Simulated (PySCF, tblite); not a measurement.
# C7H14S: protonation, part 2 of 2

tblite 0.8.0 and PySCF 2.14.0. Atoms count from 0. Earlier steps stand in the parts before.

## (10) Harmonic vibrations (C7H15S+): PBE0-D3(BJ)/def2-SVP

What the job is given:

```
{"job": {"xc": "PBE0", "basis": "def2-SVP", "d3": "d3bj", "grid": 2, "kind": "hessian"}, "charge": 1, "multiplicity": 1}
C      3.356357    -0.664725     0.213633
S      2.003428    -1.129189    -0.882841
C      0.584678    -0.056533    -0.386921
C      0.049753    -0.559490     0.948830
C     -1.196120     0.241116     1.333718
C     -2.254344     0.194825     0.238934
C     -1.692249     0.679420    -1.091601
C     -0.452746    -0.117502    -1.502853
H      3.132502    -1.100815     1.195881
H      4.270948    -1.124454    -0.185156
H      3.452830     0.426511     0.276431
H      0.999206     0.960778    -0.289618
H     -0.211886    -1.628301     0.855789
H      0.810984    -0.471797     1.740089
H     -0.908554     1.287973     1.532877
H     -1.590408    -0.155823     2.280819
H     -2.627645    -0.838197     0.128611
H     -3.121760     0.806735     0.526993
H     -2.443888     0.599196    -1.890704
H     -1.429283     1.748914    -1.020117
H     -0.038746     0.281026    -2.443529
H     -0.734216    -1.169752    -1.684041
H      2.393948    -0.463385    -2.000378
```

The program printed:

```text
coarse grid: 18528 points
cycle   1  E = -672.8121600516  dE =  9.994e-01  |g| = 4.193e-01  |ddm| = 4.666e+00
cycle   2  E = -672.7999054209  dE =  1.225e-02  |g| = 4.885e-01  |ddm| = 1.445e+00
cycle   3  E = -672.8651579945  dE = -6.525e-02  |g| = 5.032e-02  |ddm| = 7.059e-01
cycle   4  E = -672.8656972723  dE = -5.393e-04  |g| = 1.916e-02  |ddm| = 8.502e-02
cycle   5  E = -672.8657802009  dE = -8.293e-05  |g| = 7.224e-03  |ddm| = 3.172e-02
cycle   6  E = -672.8657939251  dE = -1.372e-05  |g| = 1.324e-03  |ddm| = 8.808e-03
cycle   7  E = -672.8657943656  dE = -4.405e-07  |g| = 2.636e-04  |ddm| = 1.873e-03
final grid: 170784 points
cycle   8  E = -672.9443878158  dE = -4.287e-05  |g| = 1.012e-02  |ddm| = 4.580e-02
cycle   9  E = -672.9443702151  dE =  1.760e-05  |g| = 1.307e-02  |ddm| = 2.426e-02
cycle  10  E = -672.9444149050  dE = -4.469e-05  |g| = 8.623e-04  |ddm| = 1.419e-02
cycle  11  E = -672.9444150776  dE = -1.726e-07  |g| = 2.579e-04  |ddm| = 1.345e-03
cycle  12  E = -672.9444150946  dE = -1.701e-08  |g| = 5.201e-05  |ddm| = 3.290e-04
cycle  13  E = -672.9444150953  dE = -6.860e-10  |g| = 1.500e-05  |ddm| = 9.027e-05
cycle  14  E = -672.9444150954  dE = -5.775e-11  |g| = 2.717e-06  |ddm| = 2.188e-05
converged SCF energy = -672.9444150954

mode    cm-1
  1      63.2
  2     109.4
  3     164.7
  4     180.4
  5     230.1
  6     274.8
  7     307.5
  8     346.5
  9     431.4
 10     439.6
 11     503.8
 12     709.3
 13     719.3
 14     764.6
 15     796.2
 16     824.1
 17     845.9
 18     867.6
 19     906.9
 20     913.5
 21     954.2
 22     979.6
 23    1016.6
 24    1056.5
 25    1070.7
 26    1088.5
 27    1104.8
 28    1131.3
 29    1149.8
 30    1219.6
 31    1225.1
 32    1281.9
 33    1289.9
 34    1295.3
 35    1321.8
 36    1340.2
 37    1355.6
 38    1369.3
 39    1370.4
 40    1387.3
 41    1395.9
 42    1431.1
 43    1436.6
 44    1451.4
 45    1457.4
 46    1458.5
 47    1465.1
 48    1479.5
 49    2658.4
 50    3055.1
 51    3057.2
 52    3062.0
 53    3066.4
 54    3070.9
 55    3085.0
 56    3095.7
 57    3120.3
 58    3126.5
 59    3138.7
 60    3140.5
 61    3142.8
 62    3215.3
 63    3227.0
ZPE 551.744  H(298)-E 578.398  G(298)-E 463.353 kJ/mol  S 385.86 J/(mol K)
```

Run time: 12 min. Hardware: 1 thread of AMD EPYC 9R45, shared host; peak memory 3.2 GiB.

Zero-point energy 551.74 kJ/mol (xTB gave 535.89).

## (11) Single point (C7H15S+): wB97X-D3(BJ)/def2-TZVP

Geometry: PBE0-D3(BJ)/def2-SVP.

Settings changed since step 10:

```diff
@@ -1,2 +1,2 @@
-{"job": {"xc": "PBE0", "basis": "def2-SVP", "d3": "d3bj", "grid": 2, "kind": "hessian"}, "charge": 1, "multiplicity": 1}
+{"job": {"kind": "sp", "xc": "wB97X", "basis": "def2-TZVP", "d3": "d3bj", "grid": 2}, "charge": 1, "multiplicity": 1}
 C      3.356357    -0.664725     0.213633
```

The program printed:

```text
coarse grid: 18528 points
cycle   1  E = -673.9773526942  dE =  1.572e+00  |g| = 4.179e-01  |ddm| = 3.288e+00
cycle   2  E = -674.0215597692  dE = -4.421e-02  |g| = 2.475e-01  |ddm| = 7.954e-01
cycle   3  E = -674.0357735625  dE = -1.421e-02  |g| = 5.075e-02  |ddm| = 2.265e-01
cycle   4  E = -674.0364739900  dE = -7.004e-04  |g| = 1.822e-02  |ddm| = 8.933e-02
cycle   5  E = -674.0365566144  dE = -8.262e-05  |g| = 3.460e-03  |ddm| = 2.325e-02
cycle   6  E = -674.0365610707  dE = -4.456e-06  |g| = 1.370e-03  |ddm| = 8.239e-03
final grid: 170784 points
cycle   7  E = -674.0180815732  dE = -8.073e-05  |g| = 4.390e-03  |ddm| = 5.955e-02
cycle   8  E = -674.0180836412  dE = -2.068e-06  |g| = 3.505e-03  |ddm| = 8.094e-03
cycle   9  E = -674.0180863770  dE = -2.736e-06  |g| = 3.667e-04  |ddm| = 2.567e-03
cycle  10  E = -674.0180864210  dE = -4.405e-08  |g| = 1.520e-04  |ddm| = 8.938e-04
cycle  11  E = -674.0180864273  dE = -6.320e-09  |g| = 4.097e-05  |ddm| = 1.857e-04
converged SCF energy = -674.0180864273
```

Run time: 22 s. Hardware: 1 thread of AMD EPYC 9R45, shared host; peak memory 1.7 GiB.

## (12) Single point (C₇H₁₄S): wB97X-D3(BJ)/def2-TZVP in dimethylsulfoxide

Geometry: PBE0-D3(BJ)/def2-SVP.

What the job is given:

```
{"job": {"kind": "sp", "xc": "wB97X", "basis": "def2-TZVP", "d3": "d3bj", "grid": 2, "solvent": "dimethylsulfoxide"}, "charge": 0, "multiplicity": 1}
C      3.322193    -0.368776     0.222731
S      2.099813    -0.877578    -1.001729
C      0.622056    -0.001985    -0.392980
C      0.077327    -0.579054     0.910412
C     -1.198657     0.137189     1.346735
C     -2.257816     0.102767     0.250378
C     -1.715055     0.668726    -1.057602
C     -0.436619    -0.042274    -1.492282
H      3.100729    -0.761823     1.226001
H      4.288043    -0.779323    -0.103067
H      3.407543     0.727845     0.268004
H      0.916098     1.051457    -0.230088
H     -0.127378    -1.652220     0.751617
H      0.838111    -0.519351     1.704840
H     -0.962100     1.188429     1.592180
H     -1.586034    -0.315795     2.273605
H     -2.576400    -0.942694     0.088299
H     -3.157145     0.656437     0.564870
H     -2.472726     0.597272    -1.854417
H     -1.503180     1.745318    -0.927676
H     -0.031708     0.406357    -2.413037
H     -0.661945    -1.098246    -1.728058
```

The program printed:

```text
final grid: 165416 points
cycle   1  E = -673.6793331296  dE = -7.143e-04  |g| = 1.316e-02  |ddm| = 1.926e-01
cycle   2  E = -673.6794201117  dE = -8.698e-05  |g| = 7.302e-03  |ddm| = 6.165e-02
cycle   3  E = -673.6794366568  dE = -1.655e-05  |g| = 2.659e-03  |ddm| = 1.692e-02
cycle   4  E = -673.6794413709  dE = -4.714e-06  |g| = 7.860e-04  |ddm| = 1.636e-02
cycle   5  E = -673.6794416872  dE = -3.163e-07  |g| = 2.451e-04  |ddm| = 4.241e-03
cycle   6  E = -673.6794417072  dE = -1.994e-08  |g| = 5.659e-05  |ddm| = 8.671e-04
cycle   7  E = -673.6794417087  dE = -1.553e-09  |g| = 2.409e-05  |ddm| = 3.729e-04
converged SCF energy = -673.6794417087
```

Run time: 19 s. Hardware: 1 thread of AMD EPYC 9R45, shared host; peak memory 1.8 GiB.

## (13) Single point (C₇H₁₅S+): wB97X-D3(BJ)/def2-TZVP in dimethylsulfoxide

Geometry: PBE0-D3(BJ)/def2-SVP.

What the job is given:

```
{"job": {"kind": "sp", "xc": "wB97X", "basis": "def2-TZVP", "d3": "d3bj", "grid": 2, "solvent": "dimethylsulfoxide"}, "charge": 1, "multiplicity": 1}
C      3.356357    -0.664725     0.213633
S      2.003428    -1.129189    -0.882841
C      0.584678    -0.056533    -0.386921
C      0.049753    -0.559490     0.948830
C     -1.196120     0.241116     1.333718
C     -2.254344     0.194825     0.238934
C     -1.692249     0.679420    -1.091601
C     -0.452746    -0.117502    -1.502853
H      3.132502    -1.100815     1.195881
H      4.270948    -1.124454    -0.185156
H      3.452830     0.426511     0.276431
H      0.999206     0.960778    -0.289618
H     -0.211886    -1.628301     0.855789
H      0.810984    -0.471797     1.740089
H     -0.908554     1.287973     1.532877
H     -1.590408    -0.155823     2.280819
H     -2.627645    -0.838197     0.128611
H     -3.121760     0.806735     0.526993
H     -2.443888     0.599196    -1.890704
H     -1.429283     1.748914    -1.020117
H     -0.038746     0.281026    -2.443529
H     -0.734216    -1.169752    -1.684041
H      2.393948    -0.463385    -2.000378
```

The program printed:

```text
final grid: 170784 points
cycle   1  E = -674.1050751489  dE = -2.403e-03  |g| = 2.144e-02  |ddm| = 2.951e-01
cycle   2  E = -674.1053086727  dE = -2.335e-04  |g| = 1.081e-02  |ddm| = 8.434e-02
cycle   3  E = -674.1053474248  dE = -3.875e-05  |g| = 4.172e-03  |ddm| = 2.218e-02
cycle   4  E = -674.1053574243  dE = -1.000e-05  |g| = 1.380e-03  |ddm| = 1.674e-02
cycle   5  E = -674.1053581035  dE = -6.792e-07  |g| = 3.049e-04  |ddm| = 3.583e-03
cycle   6  E = -674.1053581357  dE = -3.222e-08  |g| = 9.456e-05  |ddm| = 7.518e-04
cycle   7  E = -674.1053581401  dE = -4.414e-09  |g| = 3.171e-05  |ddm| = 4.094e-04
converged SCF energy = -674.1053581401
```

It took 21 s on 1 thread of AMD EPYC 9R45, shared host; peak memory 1.9 GiB.

## (14) Single point (C₇H₁₄S): wB97X-D3(BJ)/def2-TZVP in cyclohexane

Geometry: PBE0-D3(BJ)/def2-SVP.

What the job is given:

```
{"job": {"kind": "sp", "xc": "wB97X", "basis": "def2-TZVP", "d3": "d3bj", "grid": 2, "solvent": "cyclohexane"}, "charge": 0, "multiplicity": 1}
C      3.322193    -0.368776     0.222731
S      2.099813    -0.877578    -1.001729
C      0.622056    -0.001985    -0.392980
C      0.077327    -0.579054     0.910412
C     -1.198657     0.137189     1.346735
C     -2.257816     0.102767     0.250378
C     -1.715055     0.668726    -1.057602
C     -0.436619    -0.042274    -1.492282
H      3.100729    -0.761823     1.226001
H      4.288043    -0.779323    -0.103067
H      3.407543     0.727845     0.268004
H      0.916098     1.051457    -0.230088
H     -0.127378    -1.652220     0.751617
H      0.838111    -0.519351     1.704840
H     -0.962100     1.188429     1.592180
H     -1.586034    -0.315795     2.273605
H     -2.576400    -0.942694     0.088299
H     -3.157145     0.656437     0.564870
H     -2.472726     0.597272    -1.854417
H     -1.503180     1.745318    -0.927676
H     -0.031708     0.406357    -2.413037
H     -0.661945    -1.098246    -1.728058
```

The program printed:

```text
final grid: 165416 points
cycle   1  E = -673.6760260544  dE = -1.102e-04  |g| = 5.812e-03  |ddm| = 8.167e-02
cycle   2  E = -673.6760364501  dE = -1.040e-05  |g| = 3.728e-03  |ddm| = 2.144e-02
cycle   3  E = -673.6760397255  dE = -3.275e-06  |g| = 7.994e-04  |ddm| = 5.073e-03
cycle   4  E = -673.6760400624  dE = -3.369e-07  |g| = 3.133e-04  |ddm| = 4.083e-03
cycle   5  E = -673.6760401091  dE = -4.667e-08  |g| = 9.732e-05  |ddm| = 1.697e-03
cycle   6  E = -673.6760401121  dE = -3.071e-09  |g| = 2.370e-05  |ddm| = 3.595e-04
converged SCF energy = -673.6760401121
```

Wall time 19 s (1 thread of AMD EPYC 9R45, shared host); peak memory 1.8 GiB.

## (15) Single point (C₇H₁₅S+): wB97X-D3(BJ)/def2-TZVP in cyclohexane

Geometry: PBE0-D3(BJ)/def2-SVP.

What the job is given:

```
{"job": {"kind": "sp", "xc": "wB97X", "basis": "def2-TZVP", "d3": "d3bj", "grid": 2, "solvent": "cyclohexane"}, "charge": 1, "multiplicity": 1}
C      3.356357    -0.664725     0.213633
S      2.003428    -1.129189    -0.882841
C      0.584678    -0.056533    -0.386921
C      0.049753    -0.559490     0.948830
C     -1.196120     0.241116     1.333718
C     -2.254344     0.194825     0.238934
C     -1.692249     0.679420    -1.091601
C     -0.452746    -0.117502    -1.502853
H      3.132502    -1.100815     1.195881
H      4.270948    -1.124454    -0.185156
H      3.452830     0.426511     0.276431
H      0.999206     0.960778    -0.289618
H     -0.211886    -1.628301     0.855789
H      0.810984    -0.471797     1.740089
H     -0.908554     1.287973     1.532877
H     -1.590408    -0.155823     2.280819
H     -2.627645    -0.838197     0.128611
H     -3.121760     0.806735     0.526993
H     -2.443888     0.599196    -1.890704
H     -1.429283     1.748914    -1.020117
H     -0.038746     0.281026    -2.443529
H     -0.734216    -1.169752    -1.684041
H      2.393948    -0.463385    -2.000378
```

The program printed:

```text
final grid: 170784 points
cycle   1  E = -674.0616962113  dE = -4.214e-04  |g| = 9.228e-03  |ddm| = 1.344e-01
cycle   2  E = -674.0617255681  dE = -2.936e-05  |g| = 5.103e-03  |ddm| = 2.821e-02
cycle   3  E = -674.0617322541  dE = -6.686e-06  |g| = 1.328e-03  |ddm| = 7.150e-03
cycle   4  E = -674.0617330692  dE = -8.152e-07  |g| = 5.642e-04  |ddm| = 4.507e-03
cycle   5  E = -674.0617331763  dE = -1.070e-07  |g| = 1.213e-04  |ddm| = 1.474e-03
cycle   6  E = -674.0617331812  dE = -4.979e-09  |g| = 3.805e-05  |ddm| = 2.797e-04
converged SCF energy = -674.0617331812
```

It took 20 s on 1 thread of AMD EPYC 9R45, shared host; peak memory 1.9 GiB.

## (16) Protonation: wB97X-D3(BJ)/def2-TZVP

This step combines the energies above: geometries from PBE0-D3(BJ)/def2-SVP, zero-point and thermal terms from PBE0-D3(BJ)/def2-SVP.

What the job is given:

```
{"job": {"kind": "pa", "geom": {"xc": "PBE0", "basis": "def2-SVP", "d3": "d3bj", "grid": 1}, "hess": 1, "level": {"xc": "wB97X", "basis": "def2-TZVP", "d3": "d3bj", "solvents": ["dimethylsulfoxide", "cyclohexane"]}}, "charge": 0, "multiplicity": 1}
C      3.322193    -0.368776     0.222731
S      2.099813    -0.877578    -1.001729
C      0.622056    -0.001985    -0.392980
C      0.077327    -0.579054     0.910412
C     -1.198657     0.137189     1.346735
C     -2.257816     0.102767     0.250378
C     -1.715055     0.668726    -1.057602
C     -0.436619    -0.042274    -1.492282
H      3.100729    -0.761823     1.226001
H      4.288043    -0.779323    -0.103067
H      3.407543     0.727845     0.268004
H      0.916098     1.051457    -0.230088
H     -0.127378    -1.652220     0.751617
H      0.838111    -0.519351     1.704840
H     -0.962100     1.188429     1.592180
H     -1.586034    -0.315795     2.273605
H     -2.576400    -0.942694     0.088299
H     -3.157145     0.656437     0.564870
H     -2.472726     0.597272    -1.854417
H     -1.503180     1.745318    -0.927676
H     -0.031708     0.406357    -2.413037
H     -0.661945    -1.098246    -1.728058
```

Output (the driver's rows laid out field by field):

```text
protonation site by site, wB97X-D3(BJ)/def2-TZVP // PBE0-D3(BJ)/def2-SVP

row 1
  formula                 C7H15S
  charge                  1
  multiplicity            1
  smiles                  C[SH+]C1CCCCC1
  kept                    yes
  pieces                  1
  point_group             C1
  atom                    1
  element                 S
  electronic              903.49
  enthalpy                881.28
  free_energy             849.87
  solution                dimethylsulfoxide 1064.63, cyclohexane 959.02
  share_gas               1.0
  share_solution          dimethylsulfoxide 1.0, cyclohexane 1.0
```

Wall time 25 min (1 thread of AMD EPYC 9R45, shared host); peak memory 1.9 GiB.

Energy given off on adding a proton (kJ/mol, gas phase, 298 K for the thermal columns):

```tsv
site	product	electronic	enthalpy	free energy
S1	C[SH+]C1CCCCC1	903.5	881.3	849.9
```

Free energies in a continuum (kJ/mol, same sign; the bare proton is left unsolvated, so these are no solution acidities or basicities): cyclohexane: S1 959.0; dimethylsulfoxide: S1 1064.6.

## (17) Outcome

The summary covers parts 1 to 2.

| quantity | value |
| --- | --- |
| strongest single infrared mode (GFN2-xTB) | 2988 cm⁻¹, 162 km/mol |
| zero-point energy (GFN2-xTB) | 122.9 kcal/mol |
| point group | C1 |
| rotational constants (main isotopes) | 3.48, 1.02, 0.86 GHz |
| proton affinity (−ΔH), S1 (wB97X-D3(BJ)/def2-TZVP) | 881.3 kJ/mol |

What this shows: All 60 modes are real, so the xTB geometry is a minimum. GFN2-xTB is a fitted tight-binding method: band positions and strengths are rough. Its intensities can rank the bands wrongly. Relaxing lowered the energy by 0.067 eV in 3 steps; the close pair that moved most is S1–C2, from 1.839 to 1.822 Å (PBE0/def2-SVP). The proton affinity (−ΔH) at S1 is 881.3 kJ/mol at wB97X-D3(BJ)/def2-TZVP; zero-point and thermal terms move it by -22.2 kJ/mol from the electronic value.
